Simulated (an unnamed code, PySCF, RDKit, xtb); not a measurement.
# ZrN2H4Cl2: ranking a sample of isomers, part 2 of 2

Which of a sample of isomers of ZrN2H4Cl2 is the most stable in the gas at 298.15 K, and what are its properties? The sample is small against all isomers, and the most stable one of this formula need not be in it. One structure proposed beforehand is put among the starts (marked given), to see whether the search confirms or beats it.

xtb, the unnamed code and PySCF; isolated molecules.

## 10. The final energy

Single points at CCSD(T)/def2-SVP + MP2/def2-TZVPP - MP2/def2-SVP on the refined geometries decide the order.

c156ar, CCSD(T)/def2-SVP:

Contents of input.yaml:

```yaml
basis:
  gaussian:
    orbitals: def2-SVP
crystal:
  periodic: [false, false, false]
  atoms:
    - {symbol: Cl, position_ang: [0.854513, -1.052409, 2.442145]}
    - {symbol: Cl, position_ang: [1.951466, 1.992786, 0.147101]}
    - {symbol: "N", position_ang: [-1.396521, 0.826339, 0.429613]}
    - {symbol: "N", position_ang: [0.607744, -1.082597, -1.146754]}
    - {symbol: Zr, position_ang: [0.492071, 0.146882, 0.430233]}
    - {symbol: H, position_ang: [-1.758568, 1.479220, 1.123942]}
    - {symbol: H, position_ang: [-2.142198, 0.602361, -0.224492]}
    - {symbol: H, position_ang: [0.465804, -2.091504, -1.122763]}
    - {symbol: H, position_ang: [0.925680, -0.821069, -2.079025]}
correlation:
  method: ccsd_t
  frozen_orbitals: {Cl: 5, "N": 1, Zr: 0, H: 0}
```

Launch:

```
$ dft run input.yaml --threads 2 --pin off --max-ram 5220MiB --events-out events.jsonl --progress --plain --runs-dir runs
```

Log, shortened:

```text
Warning: RAYON_NUM_THREADS=2 ignored (pool sized by the plan → 2); use --threads N
Functional definition: HF
  name "HF"
[...]
1141 factors; integrals over basis functions are off by at most 9.9e-4 eV
[...]
mean field -29296.75619888 eV, -1076.6359322541 hartree, gradient 2.3e-6 eV, S^2 0.000000; 0 other end points of the search recorded, 0 dependent functions left out
12 core orbitals not correlated: weight in the atoms' cores, before any rotation towards them, 1.000 or more for the frozen orbitals, at most 0.000 for the correlated occupied ones
reference -29296.75619888 eV, -1076.6359322541 hartree; 20, 20 occupied and 83, 83 virtual orbitals, 1141 factors
second order -23.30750833 eV of doubles, -0.00000000 eV of singles
cycle   1  -23.58909047 eV  change   -2.8e-1 eV  update   1.5e-1
[...]
cycle  10  -24.31124145 eV  change    2.7e-5 eV  update   2.2e-5
perturbative correction -0.78135166 eV, -0.0287141437 hartree
Total energy: -29321.84879198 eV, -1077.5580680423 hartree
```

It took 21 s on 2 threads of Arm Neoverse V1, shared host; peak memory 0.65 GiB.

## 11. c156ar at MP2/def2-TZVPP

Edit input.yaml of step 10 so:

```diff
@@ -1,4 +1 @@
-basis:
-  gaussian:
-    orbitals: def2-SVP
 crystal:
@@ -15,4 +12,4 @@
     - {symbol: H, position_ang: [0.925680, -0.821069, -2.079025]}
-correlation:
-  method: ccsd_t
-  frozen_orbitals: {Cl: 5, "N": 1, Zr: 0, H: 0}
+basis:
+  gaussian: {orbitals: def2-TZVPP}
+correlation: {method: mp2, frozen_orbitals: {Cl: 5, "N": 1, Zr: 0, H: 0}}
```

Launch:

```
$ dft run input.yaml --threads 2 --pin off --max-ram 5220MiB --events-out events.jsonl --progress --plain --runs-dir runs
```

Log:

```text
Warning: RAYON_NUM_THREADS=2 ignored (pool sized by the plan → 2); use --threads N
[... 2 set-up lines as earlier in the session ...]
  exchange = exact_x
  correlation = 0
1569 factors; integrals over basis functions are off by at most 1.0e-3 eV
mean field evaluation 1: about -29302.5566 eV, gradient 5.7e1 eV
mean field evaluation 2: about -29302.6973 eV, gradient 5.7e1 eV
mean field evaluation 4: about -29309.2094 eV, gradient 4.0e0 eV
mean field evaluation 8: about -29309.2862 eV, gradient 3.2e-1 eV
mean field evaluation 16: about -29309.2867 eV, gradient 2.1e-6 eV
mean field -29309.28670040 eV, -1077.0964196916 hartree, gradient 2.1e-6 eV, S^2 0.000000; 0 other end points of the search recorded, 0 dependent functions left out
12 core orbitals not correlated: weight in the atoms' cores, before any rotation towards them, 1.000 or more for the frozen orbitals, at most 0.000 for the correlated occupied ones
reference -29309.28670040 eV, -1077.0964196916 hartree; 20, 20 occupied and 226, 226 virtual orbitals, 1569 factors
second order -31.58774770 eV of doubles, -0.00000000 eV of singles
Total energy: -29340.87444810 eV, -1078.2572480087 hartree
```

Wall time 7.5 s (2 threads of Arm Neoverse V1, shared host); peak memory 0.65 GiB.

## 12. c640 at CCSD(T)/def2-SVP

Contents of input.yaml:

```yaml
crystal:
  periodic: [false, false, false]
  atoms:
    - symbol: Cl
      position_ang: [0.906613, -2.089841, 2.144577]
    - symbol: Cl
      position_ang: [-2.651857, -1.646019, 0.218425]
    - symbol: N
      position_ang: [-0.664769, 1.208874, 0.184732]
    - symbol: N
      position_ang: [1.115945, -0.243090, -0.795696]
    - symbol: Zr
      position_ang: [-0.417543, -0.893791, 0.565220]
    - symbol: H
      position_ang: [-0.213723, 2.000489, 0.644295]
    - symbol: H
      position_ang: [-1.091835, 1.551021, -0.680515]
    - symbol: H
      position_ang: [1.941330, 0.267254, -0.469524]
    - symbol: H
      position_ang: [1.075830, -0.154885, -1.811513]
basis:
  gaussian:
    orbitals: def2-SVP
magnetization:
  spin_polarized: true
  initial_magnetization: 2
correlation:
  method: ccsd_t
  frozen_orbitals: {Cl: 5, "N": 1, Zr: 0, H: 0}
scf:
  omitted_lower_state_checks: [cluster_reference]
```

Launch:

```
$ dft run input.yaml --threads 2 --pin off --max-ram 5220MiB --events-out events.jsonl --progress --plain --runs-dir runs
```

Log, shortened:

```text
Warning: RAYON_NUM_THREADS=2 ignored (pool sized by the plan → 2); use --threads N
[... 2 set-up lines as earlier in the session ...]
[...]
1140 factors; integrals over basis functions are off by at most 1.3e-3 eV
[...]
mean field -29293.99995130 eV, -1076.5346420239 hartree, gradient 9.9e-9 eV, S^2 2.068795; 11 other end points of the search recorded, 0 dependent functions left out
12 core orbitals not correlated: weight in the atoms' cores, before any rotation towards them, 1.000 or more for the frozen orbitals, at most 0.000 for the correlated occupied ones
reference -29293.99995130 eV, -1076.5346420239 hartree; 21, 19 occupied and 82, 84 virtual orbitals, 1140 factors
second order -22.24605361 eV of doubles, -0.00000000 eV of singles
cycle   1  -22.88856846 eV  change   -6.4e-1 eV  update   1.3e-1
[...]
cycle  16  -23.66146352 eV  change    2.1e-5 eV  update   2.6e-5
perturbative correction -0.72758764 eV, -0.0267383527 hartree
Total energy: -29318.38900247 eV, -1077.4309231228 hartree
Checks for a lower state left out: cluster_reference
```

Run time: 2 min. Hardware: 2 threads of Arm Neoverse V1, shared host; peak memory 1.5 GiB.

## 13. Putting it together

Energies in kcal/mol from c156ar; G adds the thermal terms to the CCSD(T)/def2-SVP + MP2/def2-TZVPP - MP2/def2-SVP energy. The columns left of the relaxed level are at the tight-binding geometries, except for labels with r, relaxed at the screening level.

| label | SMILES | spin | r2SCAN-D4/def2-SVP | PBE0-D4/def2-SVP | HF/def2-SVP | MP2/def2-SVP | CCSD(T)/def2-SVP + MP2/def2-TZVPP - MP2/def2-SVP | G | share at equilibrium | T1 |
| --- | --- | --- | --- | --- | --- | --- | --- | --- | --- | --- |
| c156ar | [NH2][Zr]([NH2])([Cl])[Cl] ‡ | singlet | 0.0 | 0.0 | 0.0 | 0.0 | 0.0 | 0.0 | 100.0 % | 0.017 |
| c640 | [NH2][Zr]([NH2])([Cl])[Cl] ‡ | triplet | 98.0 | 74.7 | 63.6 | 88.0 | 80.2 | 82.7 | < 0.1 % | 0.021 |

‡ marks the bonded skeleton alone, with all bonds drawn single: no Lewis structure was assigned that passes a check against the bond lengths.

Lowest found: c156ar, `[NH2][Zr]([NH2])([Cl])[Cl]` ‡, a singlet. Bond lengths: Cl1–Zr5 2.370 Å, Cl2–Zr5 2.370 Å, N3–Zr5 2.007 Å, N4–Zr5 2.003 Å, N3–H6 1.020 Å, N3–H7 1.017 Å, N4–H8 1.019 Å, N4–H9 1.019 Å. Some angles: Cl1–Zr5–Cl2 113.7°, Cl1–Zr5–N3 108.4°, Cl1–Zr5–N4 110.4°, Cl2–Zr5–N3 108.4°, Cl2–Zr5–N4 110.4°, N3–Zr5–N4 105.2°, Zr5–N3–H6 123.4°, Zr5–N3–H7 128.0°, Zr5–N4–H8 125.5°, Zr5–N4–H9 125.5°.

```xyz
9

Cl    0.8545   -1.0524    2.4421
Cl    1.9515    1.9928    0.1471
N    -1.3965    0.8263    0.4296
N     0.6077   -1.0826   -1.1468
Zr    0.4921    0.1469    0.4302
H    -1.7586    1.4792    1.1239
H    -2.1422    0.6024   -0.2245
H     0.4658   -2.0915   -1.1228
H     0.9257   -0.8211   -2.0790
```

‡ marks the bonded skeleton alone, with all bonds drawn single: no Lewis structure was assigned that passes a check against the bond lengths.

## 14. Density, orbitals and dipole (PBE0/def2-TZVPD)

Contents of input.yaml:

```yaml
crystal:
  periodic: [false, false, false]
  atoms:
    - {symbol: Cl, position_ang: [0.854513, -1.052409, 2.442145]}
    - {symbol: Cl, position_ang: [1.951466, 1.992786, 0.147101]}
    - {symbol: "N", position_ang: [-1.396521, 0.826339, 0.429613]}
    - {symbol: "N", position_ang: [0.607744, -1.082597, -1.146754]}
    - {symbol: Zr, position_ang: [0.492071, 0.146882, 0.430233]}
    - {symbol: H, position_ang: [-1.758568, 1.479220, 1.123942]}
    - {symbol: H, position_ang: [-2.142198, 0.602361, -0.224492]}
    - {symbol: H, position_ang: [0.465804, -2.091504, -1.122763]}
    - {symbol: H, position_ang: [0.925680, -0.821069, -2.079025]}
basis:
  gaussian: {orbitals: def2-TZVPD}
hamiltonian: {xc: pbe0}
output: {forces: true, orbitals: {seedname: orbitals}}
```

Launch:

```
$ dft run input.yaml --threads 2 --pin off --max-ram 5220MiB --events-out events.jsonl --progress --plain --runs-dir runs
```

Log, shortened:

```text
Warning: RAYON_NUM_THREADS=2 ignored (pool sized by the plan → 2); use --threads N
[... 2 set-up lines as earlier in the session ...]
[...]
1577 factors; their error is unknown
[...]
mean field -29367.94253400 eV, -1079.2519818181 hartree, gradient 4.8e-6 eV, S^2 0.000000; 0 other end points of the search recorded, 0 dependent functions left out
[...]
reference -29367.94259539 eV, -1079.2519840742 hartree; 32, 32 occupied and 210, 210 virtual orbitals, 1577 factors
Total energy: -29367.94259539 eV, -1079.2519840742 hartree
Atom 0 at     0.854513    -1.052409     2.442145 Å, force     0.000307     0.031350    -0.051659 eV/Å
Atom 1 at     1.951466     1.992786     0.147101 Å, force    -0.029645    -0.051551     0.011026 eV/Å
Atom 2 at    -1.396521     0.826339     0.429613 Å, force    -0.398316     0.158898     0.020723 eV/Å
Atom 3 at     0.607744    -1.082597    -1.146754 Å, force     0.059172    -0.264667    -0.322584 eV/Å
Atom 4 at     0.492071     0.146882     0.430233 Å, force     0.094527     0.035949     0.092593 eV/Å
Atom 5 at    -1.758568     1.479220     1.123942 Å, force     0.101657    -0.173179    -0.181514 eV/Å
Atom 6 at    -2.142198     0.602361    -0.224492 Å, force     0.223481     0.045119     0.166681 eV/Å
Atom 7 at     0.465804    -2.091504    -1.122763 Å, force     0.035297     0.277112     0.006131 eV/Å
Atom 8 at     0.925680    -0.821069    -2.079025 Å, force    -0.086479    -0.059031     0.258603 eV/Å
Dipole moment:    -0.472766    -0.197565    -0.488132 e Å
```

Run time: 12 s. Hardware: 2 threads of Arm Neoverse V1, shared host; peak memory 0.79 GiB.

## 15. Electronic excitations (TD-PBE0/def2-SVPD)

An in-house driver calls PySCF's response routines at TD-PBE0/def2-SVPD; it has no typed input.

Log:

```text
coarse grid: 40968 points
cycle   1  E = -1078.0458814324  dE = -5.434e+00  |g| = 1.679e+00  |ddm| = 5.472e+00
cycle   2  E = -1077.6972075215  dE =  3.487e-01  |g| = 1.872e+00  |ddm| = 4.331e+00
cycle   3  E = -1078.8126962197  dE = -1.115e+00  |g| = 1.702e-01  |ddm| = 2.575e+00
cycle   4  E = -1078.8154297904  dE = -2.734e-03  |g| = 1.406e-01  |ddm| = 4.548e-01
cycle   5  E = -1078.8197539026  dE = -4.324e-03  |g| = 6.262e-02  |ddm| = 1.970e-01
cycle   6  E = -1078.8206446695  dE = -8.908e-04  |g| = 6.612e-03  |ddm| = 5.613e-02
cycle   7  E = -1078.8206543253  dE = -9.656e-06  |g| = 2.808e-03  |ddm| = 1.285e-02
final grid: 81368 points
cycle   8  E = -1078.8205377469  dE =  3.957e-06  |g| = 4.828e-03  |ddm| = 1.014e-02
cycle   9  E = -1078.8205223756  dE =  1.537e-05  |g| = 9.054e-03  |ddm| = 1.426e-02
cycle  10  E = -1078.8205439201  dE = -2.154e-05  |g| = 4.823e-04  |ddm| = 9.124e-03
cycle  11  E = -1078.8205439735  dE = -5.341e-08  |g| = 8.590e-05  |ddm| = 5.690e-04
cycle  12  E = -1078.8205439752  dE = -1.706e-09  |g| = 2.365e-05  |ddm| = 1.370e-04
cycle  13  E = -1078.8205439753  dE = -1.064e-10  |g| = 1.632e-05  |ddm| = 4.036e-05
converged SCF energy = -1078.8205439753

Static polarisability (au): isotropic 88.077, principal 84.482 87.838 91.910

Singlet excitations
state   eV       nm        f      main configurations
  1   5.0280    246.6   0.01544   H->L 0.97
  2   5.0620    244.9   0.00488   H-1->L 0.86, H->L+1 0.12
  3   5.0745    244.3   0.00445   H->L+1 0.85, H-1->L 0.13
  4   5.7094    217.2   0.04113   H-1->L+1 0.91
  5   5.9509    208.3   0.00003   H->L+4 0.61, H->L+2 0.35
  6   6.1342    202.1   0.00441   H-2->L 0.94
  7   6.2883    197.2   0.00001   H-3->L 0.69, H-2->L+1 0.26
  8   6.3263    196.0   0.01501   H->L+2 0.54, H->L+4 0.32

Triplet excitations (Tamm-Dancoff, eV): 4.6470 4.9153 4.9154
```

The roots found:

| excited state | energy (eV) | strength |
| --- | --- | --- |
| 1 | 5.028 | 0.0154 |
| 2 | 5.062 | 0.0049 |
| 3 | 5.074 | 0.0044 |
| 4 | 5.709 | 0.0411 |
| 5 | 5.951 | 0.0000 |
| 6 | 6.134 | 0.0044 |
| 7 | 6.288 | 0.0000 |
| 8 | 6.326 | 0.0150 |

## 16. The cation at the same geometry (PBE0/def2-TZVPD)

Edit input.yaml of step 14 so:

```diff
@@ -5,3 +5,3 @@
     - {symbol: Cl, position_ang: [1.951466, 1.992786, 0.147101]}
-    - {symbol: "N", position_ang: [-1.396521, 0.826339, 0.429613]}
+    - {symbol: N, position_ang: [-1.396521, 0.826339, 0.429613]}
     - {symbol: "N", position_ang: [0.607744, -1.082597, -1.146754]}
@@ -13,4 +13,9 @@
 basis:
-  gaussian: {orbitals: def2-TZVPD}
-hamiltonian: {xc: pbe0}
-output: {forces: true, orbitals: {seedname: orbitals}}
+  gaussian:
+    orbitals: def2-TZVPD
+total_charge: 1
+magnetization:
+  spin_polarized: true
+  initial_magnetization: 1
+hamiltonian:
+  xc: {name: PBE0}
```

Launch:

```
$ dft run input.yaml --threads 2 --pin off --max-ram 5220MiB --events-out events.jsonl --progress --plain --runs-dir runs
```

Log:

```text
Warning: RAYON_NUM_THREADS=2 ignored (pool sized by the plan → 2); use --threads N
[... 2 set-up lines as earlier in the session ...]
  parameter a = 0.25
  parameter kappa = 0.804
  parameter beta = 0.06672455060314922
  exchange = (1 - a)*pbe_x(kappa = kappa, mu = beta*pi^2/3) + a*exact_x
  correlation = pbe_c(beta = beta)
1577 factors; their error is unknown
mean field evaluation 1: about -29334.6263 eV, gradient 7.7e1 eV
mean field evaluation 2: about -29220.1404 eV, gradient 1.6e2 eV
mean field evaluation 4: about -29356.7235 eV, gradient 1.5e1 eV
mean field evaluation 8: about -29357.9418 eV, gradient 6.1e0 eV
mean field evaluation 16: about -29358.1762 eV, gradient 3.8e-2 eV
mean field evaluation 32: about -29358.2532 eV, gradient 2.3e-4 eV
mean field evaluation 64: about -29358.2137 eV, gradient 8.9e-1 eV
mean field -29358.25316413 eV, -1078.8959040431 hartree, gradient 6.5e-6 eV, S^2 0.763057; 7 other end points of the search recorded, 0 dependent functions left out
reference -29358.25322324 eV, -1078.8959062153 hartree; 32, 31 occupied and 210, 211 virtual orbitals, 1577 factors
Total energy: -29358.25322324 eV, -1078.8959062153 hartree
```

Wall time 63 s (2 threads of Arm Neoverse V1, shared host); peak memory 1.4 GiB.

Difference from the parent: 9.69 eV.

## 17. The anion at the same geometry (PBE0/def2-TZVPD)

Contents of input.yaml:

```yaml
basis:
  gaussian:
    orbitals: def2-TZVPD
crystal:
  periodic: [false, false, false]
  atoms:
    - symbol: Cl
      position_ang: [0.854513, -1.052409, 2.442145]
    - symbol: Cl
      position_ang: [1.951466, 1.992786, 0.147101]
    - symbol: "N"
      position_ang: [-1.396521, 0.826339, 0.429613]
    - symbol: "N"
      position_ang: [0.607744, -1.082597, -1.146754]
    - symbol: Zr
      position_ang: [0.492071, 0.146882, 0.430233]
    - symbol: H
      position_ang: [-1.758568, 1.479220, 1.123942]
    - symbol: H
      position_ang: [-2.142198, 0.602361, -0.224492]
    - symbol: H
      position_ang: [0.465804, -2.091504, -1.122763]
    - symbol: H
      position_ang: [0.925680, -0.821069, -2.079025]
total_charge: -1
magnetization:
  spin_polarized: true
  initial_magnetization: 1
hamiltonian:
  xc: pbe0
scf:
  lower_state_search: off
```

Launch:

```
$ dft run input.yaml --threads 2 --pin off --max-ram 5220MiB --events-out events.jsonl --progress --plain --runs-dir runs
```

Log, shortened:

```text
Warning: RAYON_NUM_THREADS=2 ignored (pool sized by the plan → 2); use --threads N
[... 2 set-up lines as earlier in the session ...]
[...]
1577 factors; their error is unknown
[...]
mean field -29367.71330179 eV, -1079.2435576896 hartree, gradient 7.5e-6 eV, S^2 0.752859; 0 other end points of the search recorded, 0 dependent functions left out
reference -29367.71335493 eV, -1079.2435596426 hartree; 33, 32 occupied and 209, 210 virtual orbitals, 1577 factors
Total energy: -29367.71335493 eV, -1079.2435596426 hartree
Checks for a lower state left out: stability, starts, cluster_reference, orbital_swaps, neighbouring_geometries, increment
```

It took 20 s on 2 threads of Arm Neoverse V1, shared host; peak memory 0.9 GiB.

Parent less the species with the added electron: -0.23 eV. The extra electron isn't bound at this geometry, so the number measures the basis, not the molecule.

## 18. The triplet at the same geometry (PBE0/def2-TZVPD)

Contents of input.yaml:

```yaml
basis:
  gaussian:
    orbitals: def2-TZVPD
crystal:
  periodic: [false, false, false]
  atoms:
    - {symbol: Cl, position_ang: [0.854513, -1.052409, 2.442145]}
    - {symbol: Cl, position_ang: [1.951466, 1.992786, 0.147101]}
    - {symbol: "N", position_ang: [-1.396521, 0.826339, 0.429613]}
    - {symbol: "N", position_ang: [0.607744, -1.082597, -1.146754]}
    - {symbol: Zr, position_ang: [0.492071, 0.146882, 0.430233]}
    - {symbol: H, position_ang: [-1.758568, 1.479220, 1.123942]}
    - {symbol: H, position_ang: [-2.142198, 0.602361, -0.224492]}
    - {symbol: H, position_ang: [0.465804, -2.091504, -1.122763]}
    - {symbol: H, position_ang: [0.925680, -0.821069, -2.079025]}
magnetization:
  spin_polarized: true
  initial_magnetization: 2
hamiltonian:
  xc: pbe0
```

Launch:

```
$ dft run input.yaml --threads 2 --pin off --max-ram 5220MiB --events-out events.jsonl --progress --plain --runs-dir runs
```

Log, shortened:

```text
Warning: RAYON_NUM_THREADS=2 ignored (pool sized by the plan → 2); use --threads N
[... 7 set-up lines as earlier in the session ...]
1577 factors; their error is unknown
mean field evaluation 1: about -29345.5932 eV, gradient 6.4e1 eV
mean field evaluation 2: about -29275.5045 eV, gradient 1.2e2 eV
mean field evaluation 4: about -29358.3316 eV, gradient 2.9e1 eV
mean field evaluation 8: about -29362.7663 eV, gradient 5.2e0 eV
mean field evaluation 16: about -29362.9733 eV, gradient 2.8e0 eV
mean field evaluation 32: about -29363.0713 eV, gradient 1.5e-1 eV
mean field -29363.12575168 eV, -1079.0749683328 hartree, gradient 6.0e-6 eV, S^2 2.014998; 6 other end points of the search recorded, 0 dependent functions left out
reference -29363.12581161 eV, -1079.0749705352 hartree; 33, 31 occupied and 209, 211 virtual orbitals, 1577 factors
Total energy: -29363.12581161 eV, -1079.0749705352 hartree
```

Run time: 71 s. Hardware: 2 threads of Arm Neoverse V1, shared host; peak memory 1.4 GiB.

It lies 4.82 eV above the singlet.

## 19. Summary of results

What follows sums up all 2 parts.

| quantity | value |
| --- | --- |
| lowest structure found | [NH2][Zr]([NH2])([Cl])[Cl] ‡, singlet |
| next finalist | [NH2][Zr]([NH2])([Cl])[Cl] ‡, triplet, 82.7 kcal/mol higher in G |
| share at equilibrium, among the finalists | 100.0 % |
| funnel | 10 starts, 3 minima at GFN2-xTB, 4 screening runs, 1 rescued, 3 relaxed, 2 ranked |
| dipole moment (PBE0/def2-TZVPD) | 3.40 D |
| HOMO energy (PBE0/def2-TZVPD) | -7.87 eV |
| LUMO energy (PBE0/def2-TZVPD) | -1.45 eV |
| HOMO–LUMO gap (PBE0/def2-TZVPD) | 6.42 eV |
| lowest excitation (TD-PBE0/def2-SVPD) | 5.03 eV (f = 0.015) |
| strongest of the states computed, same level | 5.71 eV (f = 0.041) |
| lowest triplet excitation, same level, Tamm-Dancoff | 4.65 eV |
| vertical ionisation energy | 9.69 eV |
| vertical electron affinity | -0.23 eV (unbound: the value depends on the basis) |
| vertical triplet less singlet | +4.82 eV |

In words: The lowest structure found is `[NH2][Zr]([NH2])([Cl])[Cl]` ‡. The margin of 82.7 kcal/mol over the next finalist is beyond the usual error of the last level; it says nothing of structures that weren't ranked. r2SCAN-D4/def2-SVP, PBE0-D4/def2-SVP, HF/def2-SVP and MP2/def2-SVP already put its bonding pattern lowest among the structures in one piece. Spin-orbit coupling, which matters for elements this heavy, is left out. The structure proposed beforehand is the winner. Lowest found is not proven lowest: the search is finite, and each finalist counts with one conformer. Only 1 drawn pattern was tried, so whole families of isomers are missing, and the result ranks this sample alone.

‡ marks the bonded skeleton alone, with all bonds drawn single: no Lewis structure was assigned that passes a check against the bond lengths.
